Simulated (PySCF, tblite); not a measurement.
# C₃H₉Si+: changes of charge, part 3 of 4

tblite 0.8.0 and PySCF 2.14.0. Atoms count from 0. Earlier steps stand in the parts before.

### 20 Single point (C₃H₉Si radical): PBE0-D3(BJ)/aug-pcseg-1

Geometry: PBE0-D3(BJ)/def2-SVP, that of another charge or spin state.

What the job is given:

```
{"job": {"kind": "sp", "xc": "PBE0", "basis": "aug-pcseg-1", "d3": "d3bj", "grid": 2}, "charge": 0, "multiplicity": 2}
C     -1.456491     1.093502     0.013043
Si    -0.005754    -0.020045     0.056998
C      1.653819     0.704589     0.313416
C     -0.205021    -1.830592    -0.092127
H     -1.228401     2.017885    -0.543778
H     -1.677705     1.406385     1.052421
H     -2.356417     0.615130    -0.399772
H      1.969693     1.187129    -0.631983
H      2.410544    -0.045930     0.582999
H      1.624949     1.504123     1.072287
H      0.684820    -2.306683    -0.532611
H     -1.110024    -2.113172    -0.650111
H     -0.309740    -2.236735     0.934183
```

What it wrote:

```text
final grid: 93904 points
cycle   1  E = -408.8612617641  dE = -9.294e-03  |g| = 1.864e-01  |ddm| = 1.284e+00
cycle   2  E = -408.8640060005  dE = -2.744e-03  |g| = 1.806e-01  |ddm| = 1.062e+00
cycle   3  E = -408.8845428832  dE = -2.054e-02  |g| = 9.803e-03  |ddm| = 4.209e-01
cycle   4  E = -408.8845941473  dE = -5.126e-05  |g| = 3.491e-03  |ddm| = 2.122e-02
cycle   5  E = -408.8846038077  dE = -9.660e-06  |g| = 6.616e-04  |ddm| = 1.469e-02
cycle   6  E = -408.8846045123  dE = -7.046e-07  |g| = 1.623e-04  |ddm| = 5.057e-03
cycle   7  E = -408.8846045459  dE = -3.362e-08  |g| = 7.286e-05  |ddm| = 8.855e-04
cycle   8  E = -408.8846045498  dE = -3.842e-09  |g| = 3.153e-05  |ddm| = 3.351e-04
converged SCF energy = -408.8846045498
```

Wall time 9.2 s (1 thread of Arm Neoverse V1, shared host); peak memory 0.6 GiB.

### 21 Single point (C3H9Si+): PBE0-D3(BJ)/aug-pcseg-1

Geometry: PBE0-D3(BJ)/def2-SVP, that of another charge or spin state.

What the job is given:

```
{"job": {"kind": "sp", "xc": "PBE0", "basis": "aug-pcseg-1", "d3": "d3bj", "grid": 2}, "charge": 1, "multiplicity": 1}
C     -1.418502     1.072300    -0.118741
Si     0.068424    -0.006955    -0.552857
C      1.641114     0.700739     0.215404
C     -0.211942    -1.779711     0.033321
H     -1.273697     2.108186    -0.461864
H     -1.569567     1.096071     0.975117
H     -2.341690     0.687974    -0.578811
H      1.826696     1.730404    -0.126667
H      2.521233     0.092871    -0.044856
H      1.556495     0.719447     1.316474
H      0.631688    -2.431463    -0.240955
H     -1.126854    -2.205290    -0.406629
H     -0.319109    -1.808883     1.132209
```

What it wrote:

```text
coarse grid: 10464 points
cycle   1  E = -408.5500455297  dE =  2.542e-01  |g| = 4.713e-01  |ddm| = 4.949e+00
cycle   2  E = -408.5232572821  dE =  2.679e-02  |g| = 5.630e-01  |ddm| = 1.980e+00
cycle   3  E = -408.6180040134  dE = -9.475e-02  |g| = 3.124e-02  |ddm| = 9.510e-01
cycle   4  E = -408.6183136384  dE = -3.096e-04  |g| = 1.061e-02  |ddm| = 9.813e-02
cycle   5  E = -408.6183486892  dE = -3.505e-05  |g| = 9.761e-04  |ddm| = 3.098e-02
cycle   6  E = -408.6183489729  dE = -2.837e-07  |g| = 4.096e-04  |ddm| = 4.252e-03
final grid: 93904 points
cycle   7  E = -408.6410646545  dE = -1.741e-05  |g| = 6.579e-03  |ddm| = 5.807e-02
cycle   8  E = -408.6410608111  dE =  3.843e-06  |g| = 7.600e-03  |ddm| = 1.529e-02
cycle   9  E = -408.6410760683  dE = -1.526e-05  |g| = 3.462e-04  |ddm| = 9.357e-03
cycle  10  E = -408.6410761119  dE = -4.363e-08  |g| = 6.365e-05  |ddm| = 9.494e-04
cycle  11  E = -408.6410761133  dE = -1.348e-09  |g| = 1.666e-05  |ddm| = 1.854e-04
converged SCF energy = -408.6410761133
```

Run time: 5.1 s. Hardware: 1 thread of Arm Neoverse V1, shared host; peak memory 0.6 GiB.

### 22 Single point (C₃H₉Si radical, C[Si](C)C): PBE0-D3(BJ)/aug-pcseg-1

Geometry: PBE0-D3(BJ)/def2-SVP.

The job, as its differences from that of step 21:

```diff
@@ -1,2 +1,2 @@
-{"job": {"kind": "sp", "xc": "PBE0", "basis": "aug-pcseg-1", "d3": "d3bj", "grid": 2}, "charge": 1, "multiplicity": 1}
+{"job": {"kind": "sp", "xc": "PBE0", "basis": "aug-pcseg-1", "d3": "d3bj", "grid": 2}, "charge": 0, "multiplicity": 2}
 C     -1.418502     1.072300    -0.118741
```

What it wrote:

```text
final grid: 93904 points
cycle   1  E = -408.8855505515  dE = -1.414e-02  |g| = 1.875e-01  |ddm| = 1.366e+00
cycle   2  E = -408.8900781864  dE = -4.528e-03  |g| = 1.759e-01  |ddm| = 1.213e+00
cycle   3  E = -408.9103460761  dE = -2.027e-02  |g| = 8.363e-03  |ddm| = 5.010e-01
cycle   4  E = -408.9103872168  dE = -4.114e-05  |g| = 4.520e-03  |ddm| = 3.108e-02
cycle   5  E = -408.9104003736  dE = -1.316e-05  |g| = 6.850e-04  |ddm| = 1.664e-02
cycle   6  E = -408.9104010235  dE = -6.500e-07  |g| = 2.323e-04  |ddm| = 6.536e-03
cycle   7  E = -408.9104010817  dE = -5.814e-08  |g| = 8.373e-05  |ddm| = 1.136e-03
cycle   8  E = -408.9104010888  dE = -7.093e-09  |g| = 1.419e-05  |ddm| = 3.830e-04
converged SCF energy = -408.9104010888
```

It took 9.4 s on 1 thread of Arm Neoverse V1, shared host; peak memory 0.6 GiB.

### 23 Changes of charge: PBE0-D3(BJ)/aug-pcseg-1

This step combines the energies above: geometries from PBE0-D3(BJ)/def2-SVP, zero-point and thermal terms from PBE0-D3(BJ)/def2-SVP.

What the job is given:

```
{"job": {"kind": "rx", "dirs": [-1], "geom": {"xc": "PBE0", "basis": "def2-SVP", "d3": "d3bj", "grid": 1}, "hess": 1, "level": {"xc": "PBE0", "basis": "aug-pcseg-1", "d3": "d3bj"}}, "charge": 1, "multiplicity": 1}
C     -1.456491     1.093502     0.013043
Si    -0.005754    -0.020045     0.056998
C      1.653819     0.704589     0.313416
C     -0.205021    -1.830592    -0.092127
H     -1.228401     2.017885    -0.543778
H     -1.677705     1.406385     1.052421
H     -2.356417     0.615130    -0.399772
H      1.969693     1.187129    -0.631983
H      2.410544    -0.045930     0.582999
H      1.624949     1.504123     1.072287
H      0.684820    -2.306683    -0.532611
H     -1.110024    -2.113172    -0.650111
H     -0.309740    -2.236735     0.934183
```

Output (the driver's rows laid out field by field):

```text
ionisation and electron attachment, PBE0-D3(BJ)/aug-pcseg-1 // PBE0-D3(BJ)/def2-SVP

row 1
  change                  reduction
  charge                  0
  multiplicity            2
  vertical_ev             5.6251
  vertical_s2             0.756
  formula                 C3H9Si
  smiles                  C[Si](C)C
  kept                    yes
  pieces                  1
  point_group             C3v
  adiabatic_electronic_ev 6.3271
  adiabatic_ev            6.3052
  free_energy_ev          6.2722
  s2                      0.752
  bonds_moved             1 3 1.828 1.888; 1 2 1.829 1.888; 0 1 1.829 1.888; 2 7 1.107 1.101
  spin_on                 1 Si 0.887
  charge_moved            1 Si -0.588
  vertical_back_ev        7.3287
  relaxation_parent_ev    1.0016
  relaxation_ion_ev       0.702
  reorganisation_ev       1.7036
```

Wall time 28 s (1 thread of Arm Neoverse V1, shared host); peak memory 0.6 GiB.

Energy taken up on oxidation, or given off on reduction (eV; adiabatic with zero-point energy):

```
                    change    product  vertical  adiabatic  free energy  reorganisation  ⟨S²⟩
reduction (multiplicity 2)  C[Si](C)C      5.63       6.31         6.27            1.70  0.75
```

On reduction to multiplicity 2 charge changes most on Si1 (-0.59 e); the spin sits on Si1 (0.89); the bond Si1–C3 goes from 1.828 to 1.888 Å.

### 24 Single point (C₃H₉Si+): HSE06/ma-def2-TZVP

Geometry: PBE0-D3(BJ)/def2-SVP.

The job, as its differences from that of step 23:

```diff
@@ -1,2 +1,2 @@
-{"job": {"kind": "rx", "dirs": [-1], "geom": {"xc": "PBE0", "basis": "def2-SVP", "d3": "d3bj", "grid": 1}, "hess": 1, "level": {"xc": "PBE0", "basis": "aug-pcseg-1", "d3": "d3bj"}}, "charge": 1, "multiplicity": 1}
+{"job": {"kind": "sp", "xc": "HSE06", "basis": "ma-def2-TZVP", "grid": 2}, "charge": 1, "multiplicity": 1}
 C     -1.456491     1.093502     0.013043
```

What it wrote:

```text
coarse grid: 10464 points
cycle   1  E = -408.7252272712  dE =  2.941e-01  |g| = 5.179e-01  |ddm| = 2.357e+00
cycle   2  E = -408.7071356899  dE =  1.809e-02  |g| = 5.771e-01  |ddm| = 9.105e-01
cycle   3  E = -408.7905854487  dE = -8.345e-02  |g| = 1.869e-02  |ddm| = 4.595e-01
cycle   4  E = -408.7906689552  dE = -8.351e-05  |g| = 6.342e-03  |ddm| = 2.011e-02
cycle   5  E = -408.7906810799  dE = -1.212e-05  |g| = 1.762e-03  |ddm| = 7.044e-03
cycle   6  E = -408.7906819789  dE = -8.990e-07  |g| = 3.135e-04  |ddm| = 1.702e-03
final grid: 93904 points
cycle   7  E = -408.7832712462  dE = -4.776e-05  |g| = 7.252e-03  |ddm| = 4.591e-02
cycle   8  E = -408.7832683548  dE =  2.891e-06  |g| = 7.286e-03  |ddm| = 8.480e-03
cycle   9  E = -408.7832801876  dE = -1.183e-05  |g| = 6.196e-04  |ddm| = 5.070e-03
cycle  10  E = -408.7832802511  dE = -6.352e-08  |g| = 3.822e-05  |ddm| = 3.875e-04
cycle  11  E = -408.7832802513  dE = -1.667e-10  |g| = 2.480e-05  |ddm| = 4.314e-05
converged SCF energy = -408.7832802513
```

Run time: 16 s. Hardware: 1 thread of Arm Neoverse V1, shared host; peak memory 0.63 GiB.

### 25 Single point (C₃H₉Si radical): HSE06/ma-def2-TZVP

Geometry: PBE0-D3(BJ)/def2-SVP, that of another charge or spin state.

The job, as its differences from that of step 24:

```diff
@@ -1,2 +1,2 @@
-{"job": {"kind": "sp", "xc": "HSE06", "basis": "ma-def2-TZVP", "grid": 2}, "charge": 1, "multiplicity": 1}
+{"job": {"kind": "sp", "xc": "HSE06", "basis": "ma-def2-TZVP", "grid": 2}, "charge": 0, "multiplicity": 2}
 C     -1.456491     1.093502     0.013043
```

What it wrote:

```text
final grid: 93904 points
cycle   1  E = -408.9568872942  dE = -2.207e-03  |g| = 2.202e-01  |ddm| = 9.880e-01
cycle   2  E = -408.9524408666  dE =  4.446e-03  |g| = 2.459e-01  |ddm| = 8.777e-01
cycle   3  E = -408.9877508068  dE = -3.531e-02  |g| = 1.092e-02  |ddm| = 3.223e-01
cycle   4  E = -408.9878040213  dE = -5.321e-05  |g| = 5.463e-03  |ddm| = 1.519e-02
cycle   5  E = -408.9878211639  dE = -1.714e-05  |g| = 8.073e-04  |ddm| = 5.535e-03
cycle   6  E = -408.9878219275  dE = -7.636e-07  |g| = 1.983e-04  |ddm| = 3.418e-03
cycle   7  E = -408.9878219718  dE = -4.435e-08  |g| = 9.917e-05  |ddm| = 7.629e-04
cycle   8  E = -408.9878219786  dE = -6.830e-09  |g| = 4.386e-05  |ddm| = 2.970e-04
converged SCF energy = -408.9878219786
```

Wall time 20 s (1 thread of Arm Neoverse V1, shared host); peak memory 0.64 GiB.

### 26 Single point (C3H9Si+): HSE06/ma-def2-TZVP

Geometry: PBE0-D3(BJ)/def2-SVP, that of another charge or spin state.

What the job is given:

```
{"job": {"kind": "sp", "xc": "HSE06", "basis": "ma-def2-TZVP", "grid": 2}, "charge": 1, "multiplicity": 1}
C     -1.418502     1.072300    -0.118741
Si     0.068424    -0.006955    -0.552857
C      1.641114     0.700739     0.215404
C     -0.211942    -1.779711     0.033321
H     -1.273697     2.108186    -0.461864
H     -1.569567     1.096071     0.975117
H     -2.341690     0.687974    -0.578811
H      1.826696     1.730404    -0.126667
H      2.521233     0.092871    -0.044856
H      1.556495     0.719447     1.316474
H      0.631688    -2.431463    -0.240955
H     -1.126854    -2.205290    -0.406629
H     -0.319109    -1.808883     1.132209
```

What it wrote:

```text
coarse grid: 10464 points
cycle   1  E = -408.6693171738  dE =  2.338e-01  |g| = 5.527e-01  |ddm| = 2.374e+00
cycle   2  E = -408.6038505411  dE =  6.547e-02  |g| = 7.337e-01  |ddm| = 1.126e+00
cycle   3  E = -408.7520031880  dE = -1.482e-01  |g| = 4.588e-02  |ddm| = 6.271e-01
cycle   4  E = -408.7526647798  dE = -6.616e-04  |g| = 1.842e-02  |ddm| = 6.599e-02
cycle   5  E = -408.7527730214  dE = -1.082e-04  |g| = 1.351e-03  |ddm| = 1.818e-02
cycle   6  E = -408.7527734059  dE = -3.845e-07  |g| = 5.334e-04  |ddm| = 1.212e-03
final grid: 93904 points
cycle   7  E = -408.7454628984  dE = -5.151e-05  |g| = 7.003e-03  |ddm| = 4.199e-02
cycle   8  E = -408.7454578744  dE =  5.024e-06  |g| = 7.644e-03  |ddm| = 8.390e-03
cycle   9  E = -408.7454715525  dE = -1.368e-05  |g| = 8.536e-04  |ddm| = 5.465e-03
cycle  10  E = -408.7454717414  dE = -1.890e-07  |g| = 1.478e-04  |ddm| = 8.096e-04
cycle  11  E = -408.7454717486  dE = -7.145e-09  |g| = 3.810e-05  |ddm| = 1.760e-04
converged SCF energy = -408.7454717486
```

It took 17 s on 1 thread of Arm Neoverse V1, shared host; peak memory 0.64 GiB.

### 27 Single point (C3H9Si radical, C[Si](C)C): HSE06/ma-def2-TZVP

Geometry: PBE0-D3(BJ)/def2-SVP.

The job, as its differences from that of step 26:

```diff
@@ -1,2 +1,2 @@
-{"job": {"kind": "sp", "xc": "HSE06", "basis": "ma-def2-TZVP", "grid": 2}, "charge": 1, "multiplicity": 1}
+{"job": {"kind": "sp", "xc": "HSE06", "basis": "ma-def2-TZVP", "grid": 2}, "charge": 0, "multiplicity": 2}
 C     -1.418502     1.072300    -0.118741
```

What it wrote:

```text
final grid: 93904 points
cycle   1  E = -408.9797478095  dE = -6.127e-03  |g| = 2.237e-01  |ddm| = 1.618e+00
cycle   2  E = -408.9773769949  dE =  2.371e-03  |g| = 2.434e-01  |ddm| = 1.356e+00
cycle   3  E = -409.0132988054  dE = -3.592e-02  |g| = 9.690e-03  |ddm| = 3.709e-01
cycle   4  E = -409.0133470190  dE = -4.821e-05  |g| = 5.891e-03  |ddm| = 1.518e-02
cycle   5  E = -409.0133665845  dE = -1.957e-05  |g| = 1.014e-03  |ddm| = 6.473e-03
cycle   6  E = -409.0133673084  dE = -7.239e-07  |g| = 3.181e-04  |ddm| = 4.087e-03
cycle   7  E = -409.0133673893  dE = -8.087e-08  |g| = 1.087e-04  |ddm| = 9.860e-04
cycle   8  E = -409.0133673997  dE = -1.044e-08  |g| = 2.177e-05  |ddm| = 2.131e-04
cycle   9  E = -409.0133674002  dE = -4.884e-10  |g| = 6.897e-06  |ddm| = 5.314e-05
converged SCF energy = -409.0133674002
```

It took 22 s on 1 thread of Arm Neoverse V1, shared host; peak memory 0.68 GiB.

### 28 Changes of charge: HSE06/ma-def2-TZVP

This step combines the energies above: geometries from PBE0-D3(BJ)/def2-SVP, zero-point and thermal terms from PBE0-D3(BJ)/def2-SVP.

What the job is given:

```
{"job": {"kind": "rx", "dirs": [-1], "geom": {"xc": "PBE0", "basis": "def2-SVP", "d3": "d3bj", "grid": 1}, "hess": 1, "level": {"xc": "HSE06", "basis": "ma-def2-TZVP"}}, "charge": 1, "multiplicity": 1}
C     -1.456491     1.093502     0.013043
Si    -0.005754    -0.020045     0.056998
C      1.653819     0.704589     0.313416
C     -0.205021    -1.830592    -0.092127
H     -1.228401     2.017885    -0.543778
H     -1.677705     1.406385     1.052421
H     -2.356417     0.615130    -0.399772
H      1.969693     1.187129    -0.631983
H      2.410544    -0.045930     0.582999
H      1.624949     1.504123     1.072287
H      0.684820    -2.306683    -0.532611
H     -1.110024    -2.113172    -0.650111
H     -0.309740    -2.236735     0.934183
```

Output (the driver's rows laid out field by field):

```text
ionisation and electron attachment, HSE06/ma-def2-TZVP // PBE0-D3(BJ)/def2-SVP

row 1
  change                  reduction
  charge                  0
  multiplicity            2
  vertical_ev             5.5659
  vertical_s2             0.757
  formula                 C3H9Si
  smiles                  C[Si](C)C
  kept                    yes
  pieces                  1
  point_group             C3v
  adiabatic_electronic_ev 6.261
  adiabatic_ev            6.2391
  free_energy_ev          6.2061
  s2                      0.752
  bonds_moved             1 3 1.828 1.888; 1 2 1.829 1.888; 0 1 1.829 1.888; 2 7 1.107 1.101
  spin_on                 1 Si 0.883
  charge_moved            1 Si -0.591
  vertical_back_ev        7.2898
  relaxation_parent_ev    1.0288
  relaxation_ion_ev       0.6951
  reorganisation_ev       1.7239
```

Run time: 75 s. Hardware: 1 thread of Arm Neoverse V1, shared host; peak memory 0.68 GiB.

Energy taken up on oxidation, or given off on reduction (eV; adiabatic with zero-point energy):

| change | product | vertical | adiabatic | free energy | reorganisation | ⟨S²⟩ |
| --- | --- | --- | --- | --- | --- | --- |
| reduction (multiplicity 2) | C[Si](C)C | 5.57 | 6.24 | 6.21 | 1.72 | 0.75 |

On reduction to multiplicity 2 charge changes most on Si1 (-0.59 e); the spin sits on Si1 (0.88); the bond Si1–C3 goes from 1.828 to 1.888 Å.

### 29 Single point (C₃H₉Si+): PBE0-D3(BJ)/def2-SV(P)

Geometry: PBE0-D3(BJ)/def2-SVP.

The job, as its differences from that of step 28:

```diff
@@ -1,2 +1,2 @@
-{"job": {"kind": "rx", "dirs": [-1], "geom": {"xc": "PBE0", "basis": "def2-SVP", "d3": "d3bj", "grid": 1}, "hess": 1, "level": {"xc": "HSE06", "basis": "ma-def2-TZVP"}}, "charge": 1, "multiplicity": 1}
+{"job": {"kind": "sp", "xc": "PBE0", "basis": "def2-SV(P)", "d3": "d3bj", "grid": 2}, "charge": 1, "multiplicity": 1}
 C     -1.456491     1.093502     0.013043
```

What it wrote:

```text
coarse grid: 10464 points
cycle   1  E = -408.4035731037  dE =  3.278e-01  |g| = 4.374e-01  |ddm| = 3.236e+00
cycle   2  E = -408.4035020983  dE =  7.101e-05  |g| = 4.344e-01  |ddm| = 9.548e-01
cycle   3  E = -408.4556171299  dE = -5.212e-02  |g| = 1.805e-02  |ddm| = 4.699e-01
cycle   4  E = -408.4556934184  dE = -7.629e-05  |g| = 5.924e-03  |ddm| = 2.464e-02
cycle   5  E = -408.4557042223  dE = -1.080e-05  |g| = 8.476e-04  |ddm| = 9.082e-03
cycle   6  E = -408.4557044393  dE = -2.170e-07  |g| = 1.533e-04  |ddm| = 1.232e-03
final grid: 93904 points
cycle   7  E = -408.5081227947  dE = -7.757e-06  |g| = 6.775e-03  |ddm| = 1.370e-02
cycle   8  E = -408.5081211679  dE =  1.627e-06  |g| = 7.277e-03  |ddm| = 1.229e-02
cycle   9  E = -408.5081349468  dE = -1.378e-05  |g| = 6.023e-05  |ddm| = 6.346e-03
cycle  10  E = -408.5081349475  dE = -7.228e-10  |g| = 3.778e-05  |ddm| = 1.222e-04
converged SCF energy = -408.5081349475
```

It took 1.5 s on 1 thread of Arm Neoverse V1, shared host; peak memory 0.47 GiB.

### 30 Single point (C3H9Si radical): PBE0-D3(BJ)/def2-SV(P)

Geometry: PBE0-D3(BJ)/def2-SVP, that of another charge or spin state.

The job, as its differences from that of step 29:

```diff
@@ -1,2 +1,2 @@
-{"job": {"kind": "sp", "xc": "PBE0", "basis": "def2-SV(P)", "d3": "d3bj", "grid": 2}, "charge": 1, "multiplicity": 1}
+{"job": {"kind": "sp", "xc": "PBE0", "basis": "def2-SV(P)", "d3": "d3bj", "grid": 2}, "charge": 0, "multiplicity": 2}
 C     -1.456491     1.093502     0.013043
```

What it wrote:

```text
final grid: 93904 points
cycle   1  E = -408.6982267620  dE = -1.344e-02  |g| = 1.630e-01  |ddm| = 6.489e-01
cycle   2  E = -408.7026996012  dE = -4.473e-03  |g| = 1.437e-01  |ddm| = 4.770e-01
cycle   3  E = -408.7153947781  dE = -1.270e-02  |g| = 1.143e-02  |ddm| = 2.063e-01
cycle   4  E = -408.7154652597  dE = -7.048e-05  |g| = 2.157e-03  |ddm| = 1.301e-02
cycle   5  E = -408.7154701914  dE = -4.932e-06  |g| = 4.804e-04  |ddm| = 4.678e-03
cycle   6  E = -408.7154705521  dE = -3.607e-07  |g| = 1.353e-04  |ddm| = 1.526e-03
cycle   7  E = -408.7154705697  dE = -1.762e-08  |g| = 9.617e-05  |ddm| = 3.541e-04
cycle   8  E = -408.7154705755  dE = -5.794e-09  |g| = 2.213e-05  |ddm| = 1.380e-04
converged SCF energy = -408.7154705755
```

Run time: 2.9 s. Hardware: 1 thread of Arm Neoverse V1, shared host; peak memory 0.48 GiB.

### 31 Single point (C₃H₉Si+): PBE0-D3(BJ)/def2-SV(P)

Geometry: PBE0-D3(BJ)/def2-SVP, that of another charge or spin state.

What the job is given:

```
{"job": {"kind": "sp", "xc": "PBE0", "basis": "def2-SV(P)", "d3": "d3bj", "grid": 2}, "charge": 1, "multiplicity": 1}
C     -1.418502     1.072300    -0.118741
Si     0.068424    -0.006955    -0.552857
C      1.641114     0.700739     0.215404
C     -0.211942    -1.779711     0.033321
H     -1.273697     2.108186    -0.461864
H     -1.569567     1.096071     0.975117
H     -2.341690     0.687974    -0.578811
H      1.826696     1.730404    -0.126667
H      2.521233     0.092871    -0.044856
H      1.556495     0.719447     1.316474
H      0.631688    -2.431463    -0.240955
H     -1.126854    -2.205290    -0.406629
H     -0.319109    -1.808883     1.132209
```

What it wrote:

```text
coarse grid: 10464 points
cycle   1  E = -408.3516943101  dE =  2.578e-01  |g| = 4.661e-01  |ddm| = 3.233e+00
cycle   2  E = -408.3291353680  dE =  2.256e-02  |g| = 5.469e-01  |ddm| = 1.170e+00
cycle   3  E = -408.4194436749  dE = -9.031e-02  |g| = 2.715e-02  |ddm| = 6.240e-01
cycle   4  E = -408.4196758323  dE = -2.322e-04  |g| = 9.109e-03  |ddm| = 4.598e-02
cycle   5  E = -408.4197009817  dE = -2.515e-05  |g| = 1.072e-03  |ddm| = 1.304e-02
cycle   6  E = -408.4197013227  dE = -3.409e-07  |g| = 4.473e-04  |ddm| = 1.944e-03
final grid: 93904 points
cycle   7  E = -408.4722199546  dE = -8.003e-06  |g| = 6.634e-03  |ddm| = 1.405e-02
cycle   8  E = -408.4722156028  dE =  4.352e-06  |g| = 7.735e-03  |ddm| = 1.277e-02
cycle   9  E = -408.4722318313  dE = -1.623e-05  |g| = 2.515e-04  |ddm| = 7.076e-03
cycle  10  E = -408.4722318550  dE = -2.367e-08  |g| = 3.831e-05  |ddm| = 4.129e-04
cycle  11  E = -408.4722318555  dE = -4.574e-10  |g| = 1.359e-05  |ddm| = 7.168e-05
converged SCF energy = -408.4722318555
```

It took 1.6 s on 1 thread of Arm Neoverse V1, shared host; peak memory 0.48 GiB.

### 32 Single point (C₃H₉Si radical, C[Si](C)C): PBE0-D3(BJ)/def2-SV(P)

Geometry: PBE0-D3(BJ)/def2-SVP.

The job, as its differences from that of step 31:

```diff
@@ -1,2 +1,2 @@
-{"job": {"kind": "sp", "xc": "PBE0", "basis": "def2-SV(P)", "d3": "d3bj", "grid": 2}, "charge": 1, "multiplicity": 1}
+{"job": {"kind": "sp", "xc": "PBE0", "basis": "def2-SV(P)", "d3": "d3bj", "grid": 2}, "charge": 0, "multiplicity": 2}
 C     -1.418502     1.072300    -0.118741
```

What it wrote:

```text
final grid: 93904 points
cycle   1  E = -408.7230740695  dE = -1.851e-02  |g| = 1.641e-01  |ddm| = 7.150e-01
cycle   2  E = -408.7290541286  dE = -5.980e-03  |g| = 1.390e-01  |ddm| = 5.030e-01
cycle   3  E = -408.7414337500  dE = -1.238e-02  |g| = 9.856e-03  |ddm| = 2.109e-01
cycle   4  E = -408.7414899541  dE = -5.620e-05  |g| = 3.151e-03  |ddm| = 1.387e-02
cycle   5  E = -408.7414970671  dE = -7.113e-06  |g| = 5.246e-04  |ddm| = 4.960e-03
cycle   6  E = -408.7414974521  dE = -3.849e-07  |g| = 1.736e-04  |ddm| = 1.737e-03
cycle   7  E = -408.7414974849  dE = -3.282e-08  |g| = 5.225e-05  |ddm| = 5.093e-04
cycle   8  E = -408.7414974881  dE = -3.275e-09  |g| = 9.264e-06  |ddm| = 1.259e-04
converged SCF energy = -408.7414974881
```

Run time: 3 s. Hardware: 1 thread of Arm Neoverse V1, shared host; peak memory 0.48 GiB.

[end of part 3 of 4]
